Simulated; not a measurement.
# CuNiSBr2: a trial structure relaxed, part 3 of 4

The task: take a trial cell of CuNiSBr2 to zero force and stress.

DFT PBE+D3(BJ), scalar-relativistic, plane waves, PAW. Earlier steps stand in the parts before.

## (4) Final relaxation

The end of the coarse run is the new start.

Input file input.yaml:

```yaml
crystal:
  lattice:
    - [3.7008606863, -1.466e-07, 0.0]
    - [-1.8504302161, 3.2050394435, 0.0]
    - [0.0, 0.0, 36.87889492]
  atoms:
    - { symbol: Cu, position: [0.6666666667, 0.3333333333, 0.3625662148], spin: 0.19 }
    - { symbol: Ni, position: [0.0, 0.0, 0.240281255], spin: -1.52 }
    - { symbol: S, position: [0.3333333333, 0.6666666667, 0.3660062999], spin: 0.15 }
    - { symbol: Br, position: [0.6666666667, 0.3333333333, 0.2777838003], spin: -0.23 }
    - { symbol: Br, position: [0.3333333333, 0.6666666667, 0.2027187862], spin: -0.23 }
  periodic: [true, true, false]
basis:
  ecutwfc: 420
kpoints:
  mp_grid: { grid: [12, 12, 1] }
hamiltonian:
  xc: pbe
  dispersion: d3bj
scf:
  occupations: { method: gaussian, width: 0.1 }
output:
  forces: true
  stress: true
  eigenvalues: true
  populations: true
  write_density: true
  write_potential: true
  elf: true
  volumetric_format: npy
magnetization:
  spin_polarized: true
relax:
  adjacent_minimum: "off"
  f_tol: 0.01
  max_steps: 80
  cell: { stress_2d_tol: 0.02 }
```

Run with:

```console
$ dft run input.yaml --threads 1 --pin off --max-ram 2560MiB --backend cpu --events-out ev --progress --plain --runs-dir out
```

Log:

```text
Warning: RAYON_NUM_THREADS=1 ignored (pool sized by the plan → 1); use --threads N
Engine: dft, x86_64-unknown-linux-gnu
Pseudopotentials: kind: paw
Pseudopotential: Cu, paw, valence charge 19, recommended cutoff 420 eV (normal), Cu.paw
Pseudopotential: Ni, paw, valence charge 18, recommended cutoff 420 eV (normal), Ni.paw
Pseudopotential: S, paw, valence charge 6, recommended cutoff 420 eV (normal), S.paw
Pseudopotential: Br, paw, valence charge 7, recommended cutoff 420 eV (normal), Br.paw
Functional definition: PBE
  parameter kappa = 0.804
  parameter beta = 0.06672455060314922
  exchange = pbe_x(kappa = kappa, mu = beta*pi^2/3)
  correlation = pbe_c(beta = beta)
Crystal: 5 atoms, lattice volume = 437.435 Å³
Basis set: ecut = 420 eV, 8559 PW (Γ), exchange–correlation on 50×50×500 points (8 copies of the dense FFT grid, shifted against one another)
Bands: 36, of which v1, the nominal top of the filled ones, is band 29 counted from 1 (28 counted from 0)
Symmetry: 6 space group operations
Space group: P3m1 (ITA 156), of the structure as read, at distance tolerance 7.6e-5 Å
Magnetic group: BNS 156.49 (UNI 1279), of the structure as read, at distance tolerance 7.6e-5 Å
k-points: 19 of 144 (time reversal used)
Non-local potential: Cu, projectors of the file, l = 0: 3, l = 1: 2, l = 2: 3, l = 3: 1
Non-local potential: Ni, projectors of the file, l = 0: 3, l = 1: 2, l = 2: 3, l = 3: 1
Non-local potential: S, projectors of the file, l = 0: 2, l = 1: 2, l = 2: 2
Non-local potential: Br, projectors of the file, l = 0: 2, l = 1: 2, l = 2: 2
PAW form: soft (Blöchl's): semilocal exchange-correlation on the pseudo side does not see the compensation charge
PAW one-centre angular grid: Cu, 590 points (default); XC on 64 Gauss nodes
PAW one-centre angular grid: Ni, 590 points (default); XC on 64 Gauss nodes
PAW one-centre angular grid: S, 110 points (default); XC on 64 Gauss nodes
PAW one-centre angular grid: Br, 110 points (default); XC on 64 Gauss nodes
Initial density: superposition of atomic densities (neutral atoms: chi_scale 0, normalization atom)
Starting moments: Σ|m| = 2.32 μB on 5 of 5 sites
Initial wavefunctions: pseudopotential atomic-orbital guess
Functional: x = pbe(κ = 0.804, μ = 0.2195149727645171), c = pbe(β = 0.06672455060314922)
SCF iter   1: F=—  HF=-18933.465970 eV  |F-HF|=—  |Δ(HF+E_count)|=         —  Δρ=3.75e-2 (↑3.75e-2 ↓3.52e-2)  dr2=2.00e1  dr2_m=2.06e-1  M=-1.486 μB ∫|m|=1.731 μB  β_m=0.30  ethr=3.10e-3  ⟨swp⟩=16.2  Hψ=10381  notcnv=0
Mixer restart at iter 1: flushing history
preconditioner: auto → LDOS  [metal: Δε(μ)=0.030 eV  Ē_g=8.688 eV  σ=0.100 eV  W_gap=0.17  n_scr=22 (ndim 8)  ℏωp=11.4 eV  f_vac=0.732  D(μ)=5.44/eV (n_scr^D=16)]
spin=Collinear: LDOS preconditioning applied to the charge; magnetization (m = ρ↑ − ρ↓) channel mixes plain (no charge-response kernel on spin).
SCF iter   2: F=—  HF=-18934.178061 eV  |F-HF|=—  |Δ(HF+E_count)|=   7.12e-1  Δρ=2.35e-2 (↑2.35e-2 ↓2.26e-2)  dr2=9.66e0  dr2_m=1.07e-1  M=-1.572 μB ∫|m|=1.814 μB  β_m=0.53  ethr=3.10e-3  ⟨swp⟩=2.5  Hψ=2474  notcnv=0  defer=72
SCF iter   3: F=—  HF=-18935.644177 eV  |F-HF|=—  |Δ(HF+E_count)|=    1.47e0  Δρ=1.46e-2 (↑1.40e-2 ↓1.46e-2)  dr2=5.25e0  dr2_m=6.95e-3  M=-1.592 μB ∫|m|=1.859 μB  β_m=0.51  ethr=3.10e-3  ⟨swp⟩=3.4  Hψ=2484  notcnv=0  defer=67
SCF iter   4: F=—  HF=-18935.600266 eV  |F-HF|=—  |Δ(HF+E_count)|=   4.39e-2  Δρ=9.30e-3 (↑9.04e-3 ↓9.30e-3)  dr2=2.57e0  dr2_m=1.30e-3  M=-1.669 μB ∫|m|=1.937 μB  β_m=0.52  ethr=3.10e-3  ⟨swp⟩=2.3  Hψ=1921  notcnv=0  defer=59
SCF iter   5: F=—  HF=-18935.493359 eV  |F-HF|=—  |Δ(HF+E_count)|=   1.07e-1  Δρ=2.57e-3 (↑2.57e-3 ↓2.20e-3)  dr2=1.35e-1  dr2_m=3.86e-3  M=-1.803 μB ∫|m|=2.114 μB  β_m=0.59  ethr=3.10e-3  ⟨swp⟩=2.7  Hψ=2110  notcnv=0  defer=64
SCF iter   6: F=—  HF=-18935.524705 eV  |F-HF|=—  |Δ(HF+E_count)|=         —  Δρ=1.19e-3 (↑8.46e-4 ↓1.19e-3)  dr2=1.19e-2  dr2_m=3.10e-3  M=-1.741 μB ∫|m|=2.221 μB  β_m=0.59  ethr=2.37e-4  ⟨swp⟩=2.9  Hψ=2686  notcnv=0  defer=90
SCF iter   7: F=—  HF=-18935.524384 eV  |F-HF|=—  |Δ(HF+E_count)|=   3.20e-4  Δρ=1.14e-3 (↑1.14e-3 ↓7.16e-4)  dr2=3.80e-3  dr2_m=2.78e-3  M=-1.717 μB ∫|m|=2.258 μB  β_m=0.80  ethr=2.08e-5  ⟨swp⟩=2.8  Hψ=2435  notcnv=0  defer=90
SCF iter   8: F=—  HF=-18935.527582 eV  |F-HF|=—  |Δ(HF+E_count)|=   3.20e-3  Δρ=1.12e-3 (↑1.12e-3 ↓7.05e-4)  dr2=9.42e-3  dr2_m=6.45e-4  M=-1.696 μB ∫|m|=2.279 μB  β_m=0.67  ethr=6.67e-6  ⟨swp⟩=2.8  Hψ=2862  notcnv=0  defer=90
SCF iter   9: F=—  HF=-18935.525903 eV  |F-HF|=—  |Δ(HF+E_count)|=   1.68e-3  Δρ=2.98e-4 (↑2.98e-4 ↓1.56e-4)  dr2=7.21e-4  dr2_m=4.05e-5  M=-1.680 μB ∫|m|=2.303 μB  β_m=0.59  ethr=6.67e-6  ⟨swp⟩=2.5  Hψ=2781  notcnv=0  defer=87
SCF iter  10: F=—  HF=-18935.525765 eV  |F-HF|=—  |Δ(HF+E_count)|=   1.37e-4  Δρ=1.32e-4 (↑1.32e-4 ↓7.57e-5)  dr2=3.05e-4  dr2_m=9.93e-6  M=-1.679 μB ∫|m|=2.305 μB  β_m=0.68  ethr=1.26e-6  ⟨swp⟩=2.9  Hψ=2439  notcnv=0  defer=87
SCF iter  11: F=—  HF=-18935.525750 eV  |F-HF|=—  |Δ(HF+E_count)|=   1.49e-5  Δρ=6.06e-5 (↑6.06e-5 ↓1.46e-5)  dr2=4.12e-5  dr2_m=2.52e-6  M=-1.681 μB ∫|m|=2.302 μB  β_m=0.72  ethr=5.34e-7  ⟨swp⟩=1.9  Hψ=1911  notcnv=0  defer=87
SCF iter  12: F=—  HF=-18935.525764 eV  |F-HF|=—  |Δ(HF+E_count)|=   1.38e-5  Δρ=2.62e-5 (↑2.62e-5 ↓1.56e-5)  dr2=6.29e-6  dr2_m=3.63e-7  M=-1.681 μB ∫|m|=2.302 μB  β_m=0.85  ethr=7.22e-8  ⟨swp⟩=2.3  Hψ=2093  notcnv=0  defer=87
SCF iter  13: F=—  HF=-18935.525769 eV  |F-HF|=—  |Δ(HF+E_count)|=   4.53e-6  Δρ=7.96e-6 (↑7.62e-6 ↓7.96e-6)  dr2=2.07e-6  dr2_m=1.50e-8  M=-1.681 μB ∫|m|=2.302 μB  β_m=0.68  ethr=1.10e-8  ⟨swp⟩=2.9  Hψ=2449  notcnv=0  defer=87
SCF iter  14: F=—  HF=-18935.525769 eV  |F-HF|=—  |Δ(HF+E_count)|=   1.96e-7  Δρ=3.98e-6 (↑3.82e-6 ↓3.98e-6)  dr2=4.69e-7  dr2_m=7.36e-9  M=-1.681 μB ∫|m|=2.302 μB  β_m=0.56  ethr=3.63e-9  ⟨swp⟩=2.6  Hψ=2308  notcnv=0  defer=87
SCF iter  15: F=—  HF=-18935.525769 eV  |F-HF|=—  |Δ(HF+E_count)|=   1.54e-7  Δρ=3.05e-6 (↑2.95e-6 ↓3.05e-6)  dr2=1.20e-7  dr2_m=4.17e-9  M=-1.681 μB ∫|m|=2.302 μB  β_m=0.54  ethr=8.22e-10  ⟨swp⟩=2.6  Hψ=2170  notcnv=0  defer=87
SCF iter  16: F=-18935.525769 eV  HF=-18935.525769 eV  |F-HF|=3.64e-8  |Δ(HF+E_count)|=   1.43e-7  Δρ=7.92e-7 (↑5.42e-7 ↓7.92e-7)  dr2=5.68e-9  dr2_m=2.05e-10  M=-1.681 μB ∫|m|=2.302 μB  ethr=1.75e-10  ⟨swp⟩=26.4  Hψ=13794  notcnv=0
SCF 1 converged in 16 iterations: F = -18935.525769 eV  dr2 = 5.68e-9
relax step   1: F+E_penalty+E_count = -18935.52576886 eV  Δ(F+E_penalty+E_count) = +0.000e0 eV  max|allowed force component| = 6.028e-2 eV/Å  Δτ_max = 0.0000 Å  P = -0.142 N/m  Ω = 437.435 Å³  fix = [c, alpha, beta]  reactions: c -0.000 N/m  (16 SCF iters, dr2 threshold 1.00e-7 eV, accepted)
[... from here on, the SCF cycles and remarks between the steps are left out ...]
relax step   2: F+E_penalty+E_count = -18935.52657556 eV  Δ(F+E_penalty+E_count) = -8.067e-4 eV  max|allowed force component| = 4.649e-2 eV/Å  Δτ_max = 0.0389 Å  P = -0.113 N/m  Ω = 436.782 Å³  energy of the carried Pulay correction = +3.463e-5 eV  fix = [c, alpha, beta]  reactions: c -0.000 N/m  (9 SCF iters, dr2 threshold 2.27e-7 eV, accepted)
relax step   3: F+E_penalty+E_count = -18935.52753941 eV  Δ(F+E_penalty+E_count) = -9.638e-4 eV  max|allowed force component| = 4.448e-2 eV/Å  Δτ_max = 0.0151 Å  P = -0.037 N/m  Ω = 436.093 Å³  energy of the carried Pulay correction = +7.113e-5 eV  fix = [c, alpha, beta]  reactions: c -0.000 N/m  (10 SCF iters, dr2 threshold 1.35e-7 eV, accepted)
relax step   4: F+E_penalty+E_count = -18935.53162402 eV  Δ(F+E_penalty+E_count) = -4.085e-3 eV  max|allowed force component| = 3.044e-2 eV/Å  Δτ_max = 0.1381 Å  P = +0.068 N/m  Ω = 432.486 Å³  energy of the carried Pulay correction = +2.634e-4 eV  fix = [c, alpha, beta]  reactions: c +0.000 N/m  (11 SCF iters, dr2 threshold 1.24e-7 eV, accepted)
relax step   5: F+E_penalty+E_count = -18935.53169099 eV  Δ(F+E_penalty+E_count) = -6.697e-5 eV  max|allowed force component| = 1.619e-2 eV/Å  Δτ_max = 0.0122 Å  P = -0.021 N/m  Ω = 432.897 Å³  energy of the carried Pulay correction = +2.414e-4 eV  fix = [c, alpha, beta]  reactions: c -0.000 N/m  (11 SCF iters, dr2 threshold 5.79e-8 eV, accepted)
relax step   6: F+E_penalty+E_count = -18935.53172289 eV  Δ(F+E_penalty+E_count) = -3.190e-5 eV  max|allowed force component| = 7.382e-4 eV/Å  Δτ_max = 0.0026 Å  P = -0.002 N/m  Ω = 432.922 Å³  energy of the carried Pulay correction = +2.401e-4 eV  fix = [c, alpha, beta]  reactions: c -0.000 N/m  (9 SCF iters, dr2 threshold 1.64e-8 eV, accepted)
relax step   7: F+E_penalty+E_count = -18935.53147060 eV  Δ(F+E_penalty+E_count) = +2.523e-4 eV  max|allowed force component| = 7.428e-4 eV/Å  Δτ_max = 0.0000 Å  P = +0.001 N/m  Ω = 432.922 Å³  fix = [c, alpha, beta]  reactions: c +0.000 N/m  stress off target by 7.04e-4 N/m on what of the cell is left free  SCF on the basis re-selected at this cell (its energy is not comparable with the rows above)  (11 SCF iters)
basis re-selected at this cell: Δ(F+E_penalty+E_count) = +2.523e-4 eV, ΔP = +0.002 N/m vs the last step (what re-selecting the basis moved, of the pressure what is left beyond the Pulay correction that the steps carried, after the strain that the cell walked since its last selection, with what the two solves' SCF thresholds leave and, on support functions, any second-order correction that the steps lacked; it is no measure of the basis error at this ecutwfc). This SCF's stress stands 7.04e-4 N/m from its target on what of the cell is left free (relax.cell.stress_2d_tol is 2.00e-2 N/m) and its largest allowed force component is 7.43e-4 eV/Å (relax.f_tol is 1.00e-2 eV/Å): within both
WARN: The output density's exchange-correlation potential varies sharply where the density is thin. Do not read a vacuum level from v_tot or v_xc, or from such a field of the output density. On a cell that repeats whose density bears no net charge and no dipole along the vacuum's axis use v_es (v_loc + v_h of the components); under efield.dipole_correction with no amplitude use v_es + v_field, which holds any external_charges[].barrier, or the levels of the report's work_function block, which leave it out; under a non-zero efield.amplitude the vacuum is tilted and has no level; on a cell that repeats and bears such a dipole with no correction it is tilted too, and efield.dipole_correction with no amplitude gives each side of its ramp a level where efield: is served; in a cell that repeats whose density bears a net charge (total_charge, or a fill off its count) it is curved and has none; of a slab under crystal.periodic whose density bears no net charge use v_es, which has a level on each side, short of where the two are joined; of another it falls or rises all the way out and has none; of a slab beside external_charges read slab_vacuum_level instead, which it has where they leave it neutral. The grid or the basis barely resolves most such structure, and the values can differ between equally converged runs; as a rule a tighter scf.convergence.dr2_threshold does not remove it. Where the density itself ripples (under the LDA too) a higher basis.ecutwfc lessens it. The files hold the spikes' plane waves up to the density's cutoff. Files: v_tot_of_output_density and the like, and their columns of v_z.tsv (output.write_potential); v_xc_of_output_density and the like, and their columns of v_comp_z.tsv (output.write_potential_components). Measured: with its Gaussian average of σ = 0.25 Å subtracted twice, the exchange-correlation potential is over 0.1 eV at 501 of the grid points where the equally averaged density (valence and model cores) is under 1e-3 e/Å³, and 0.281 eV at the most among them, at an averaged density of 1.0e-9 e/Å³. The input density's (outcome.potential() and, of a run that writes arrays, v_tot and v_xc) is over 0.1 eV, so measured, at 73 points of its own thin density, 0.200 eV at the most. See output.write_potential in the manual, Limitations
SCF converged after 11 iterations
Magnetization: -1.7579 μB (27.6211 up, 29.3789 down)
Absolute magnetization: 2.1938 μB (∫|ρ↑−ρ↓|, with the PAW one-centre terms)
Spin contamination: 0.2175 ħ² per cell (⟨S²⟩ above its minimum at these occupations)
Per-site moments (μB) at R_I (Å): [(0.05912824422334756, 0.8862062855233945), (-1.3751022307122363, 1.0474164587944033), (0.062189108873150545, 0.8862062855233945), (-0.20448882475795827, 1.0490623109273498), (-0.20964406083926077, 1.0474164587944033)]
Free energy (F): -18935.531471 eV
Harris-Foulkes:  -18935.531471 eV  (|F-HF|=7.28e-11)
Internal energy: -18935.519061 eV  (E = F + TS)
E sigma→0 (E₀):  -18935.525266 eV
Entropy (-TS):   -0.012409 eV (-2.482 meV/atom)
Fermi energy:    -5.832904 eV
--- Per-component energies (eV) ---
  E_band       = -1747.856765
  E_kinetic    = 949.814752
  E_local      = -174589.240684  (includes V_loc(G=0)·N_el)
  E_nonlocal   = 1201.009950
  E_hartree    = 86107.355736
  E_xc         = -796.131502
  E_vxc        = -513.779741  (∫ρ·V_xc dr)
  E_paw        = -8389.795778  (= ΣΔE_a)
  E_vpaw       = -1010.373415  (= ΣTr[D̂ρ^β])
  E_aug_tail   = 0.000841  (compensation charges beyond the density's cutoff)
  E_ewald      = 76582.670077
  E_disp       = -1.202453  (pairwise vdW)
  E_smearing   = -0.012409  (= −TS)
  E_closure    = 0.000000  (closes the sum)
  Σ components = -18935.531471   (vs F -18935.531471, Δ=0.00e0)
--- Forces (eV/Å), atoms counted from 1 ---
  atom   1  Cu    -0.00000000    -0.00000000    -0.00013302
  atom   2  Ni     0.00000000     0.00000000     0.00074292
  atom   3  S     -0.00000000     0.00000000    -0.00049074
  atom   4  Br     0.00000000     0.00000000     0.00035995
  atom   5  Br     0.00000000    -0.00000000    -0.00047861
  max |Σ_I F_I| component: 5.06e-7 eV/Å
--- 2D stress c σ (N/m, compression-positive) ---
        0.000704      -0.000000      -0.000000
        0.000000       0.000704      -0.000000
       -0.000000      -0.000000       0.000000
  P = ½ c Tr σ = 0.0007 N/m
--- Band table (eV; the first three rows and the last of 38) ---
  k-point 0 ↑: bands = ["-118.2461", "-108.4399", "-75.7532", "-75.7532", "-75.3367", "-68.8752", "-68.8752", "-68.8604", "-21.6645", "-20.8511", "-18.7741", "-11.1138", "-10.2884", "-10.2884", "-9.0670", "-9.0670", "-8.7572", "-8.4203", "-8.1781", "-8.1781", "-7.3978", "-7.3978", "-7.3002", "-7.3002", "-7.1393", "-6.7527", "-4.9790", "-4.9790", "-4.5406", "-4.5406", "-2.1917 (-2.1917°)", "-1.3531 (-1.3531°)", "-0.9664 (-0.9664°)", "-0.4328 (-0.4549°)", "0.0453", "0.3352"]
[... 3 lines left out ...]
  ° read free of the cell's end (the report's vacuum.weakly_bound_levels)
--- Relaxed structure (6 steps of the walk, 6 accepted, 1 SCFs on fresh bases) ---
  F+E_penalty+E_count = -18935.53147060 eV   max|allowed force component| = 7.428e-4 eV/Å   (the final SCF, on the basis selected at the relaxed cell)
  cell:  # Å, volume = 432.9219 Å³
    - [3.681717734770308, -1.4589378254350912e-7, 2.0019562055161802e-81]
    - [-1.840858741037432, 3.1884611608216757, 4.1122092573168896e-82]
    - [1.9949395878111022e-80, 1.6249515537420934e-80, 36.87889492]
  atoms:
    - { symbol: Cu, position: [0.6666666666666665, 0.3333333333333333, 0.359408641686459] }
    - { symbol: Ni, position: [-2.9658700999355136e-19, -1.48293499907704e-19, 0.2406295029831234] }
    - { symbol: S, position: [0.33333333333333326, 0.6666666666666665, 0.36786177868127] }
    - { symbol: Br, position: [0.6666666666666665, 0.3333333333333333, 0.27848902589185676] }
    - { symbol: Br, position: [0.33333333333333326, 0.6666666666666665, 0.2029674069572905] }
--- Löwdin populations: 5 sites ---
  site symbol       q [e]    m [muB]
     0     Cu     18.2149     0.0481
     1     Ni     17.2341    -1.3123
     2      S      6.6065     0.1329
     3     Br      7.2826    -0.3113
     4     Br      7.3001    -0.3236
  spilling = 0.006348 (of n_electrons = 57.000000)
```

Wall time 5.4 min (1 thread of Intel Xeon 6975P-C (Granite Rapids), shared host); peak memory 0.97 GiB.

The steps of the relaxation:

| step | energy from step 1 (eV/cell) | largest force component (eV/Å) | area (Å²) |
| --- | --- | --- | --- |
| 1 | 0.0000 | 0.0603 | 11.861 |
| 2 | -0.0008 | 0.0465 | 11.844 |
| 3 | -0.0018 | 0.0445 | 11.825 |
| 4 | -0.0059 | 0.0304 | 11.727 |
| 5 | -0.0059 | 0.0162 | 11.738 |
| 6 | -0.0060 | 0.0007 | 11.739 |
| 7 | -0.0057 | 0.0007 | 11.739 |

Step 1 is the start. The plane-wave basis is chosen anew at step 7, where the geometry repeats and the energy can jump.

|  | before | after |
| --- | --- | --- |
| a (Å) | 3.701 | 3.682 |
| b (Å) | 3.701 | 3.682 |
| γ (°) | 120.0 | 120.0 |
| area (Å²/atom) | 2.37 | 2.35 |
| thickness between outermost nuclei (Å) | 6.02 | 6.08 |
| shortest distance (Å) | 2.140 | 2.148 |
| layer group | p3m1 (No. 69) | p3m1 (No. 69) |

By site:

| atom | moment in the atom's sphere (μB) | Löwdin electrons |
| --- | --- | --- |
| Cu1 | 0.06 | 18.21 |
| Ni2 | -1.38 | 17.23 |
| S3 | 0.06 | 6.61 |
| Br4 | -0.20 | 7.28 |
| Br5 | -0.21 | 7.30 |

The Löwdin counts miss 0.36 of the 57 electrons, which the atomic orbitals do not span, so they are no charges.

Density in a lattice plane of the grid's cell (edges 3.68 and 36.88 Å, at 0.333 of the third edge), which holds Cu and Br.

Ten even steps from ' ' (0.00 e/Å³) to '@' (21.64 e/Å³):
```
            
            
            
            
            
            
            
            
            
            
            
            
      ..@@..
            
            
            
            
            
            
            
```
Columns run along the first of these edges and rows up along the second, over one cell in 6 and 20 even steps from the bottom left corner. Atoms in the plane (fractional): Cu at (0.67, 0.36), Br at (0.67, 0.28).

ELF in the same plane.

Ten even steps from ' ' (0.00) to '@' (0.88):
```
            
            
            
            
            
            
            
            
            
            
            
::==::......
--**==::**::
++  ++@@@@@@
......**%%**
##@@##..  ..
  ..        
            
            
            
```
Columns run along the first of these edges and rows up along the second, over one cell in 6 and 20 even steps from the bottom left corner. Atoms in the plane (fractional): Cu at (0.67, 0.36), Br at (0.67, 0.28).

Both are smooth fields of the valence electrons: close to the nuclei they are not physical.

Spin density (up less down) in a lattice plane of the grid's cell (edges 3.68 and 36.88 Å, at 0.333 of the third edge), which holds Cu and Br.

Ten even steps from ' ' (-0.03 e/Å³) to '@' (0.08 e/Å³):
```
::::::::::::
::::::::::::
::::::::::::
::::::::::::
::::::::::::
::::::::::::
::::::::::::
::::::::::::
::::::::::::
::::::::::::
::::::::::::
::::::::::::
::::::--@@--
..::..      
::--::..  ::
......::::::
::::::::::::
::::::::::::
::::::::::::
::::::::::::
```
Columns run along the first of these edges and rows up along the second, over one cell in 6 and 20 even steps from the bottom left corner. Atoms in the plane (fractional): Cu at (0.67, 0.36), Br at (0.67, 0.28).

Outside the cores ELF peaks at 0.91 beside S, off the lines to its neighbours, 1.0 Å from S; 0.91 beside Br, off the lines to its neighbours, 1.0 Å from Br; 0.90 in the shell around Br, 0.8 Å from Br.

[end of part 3 of 4]
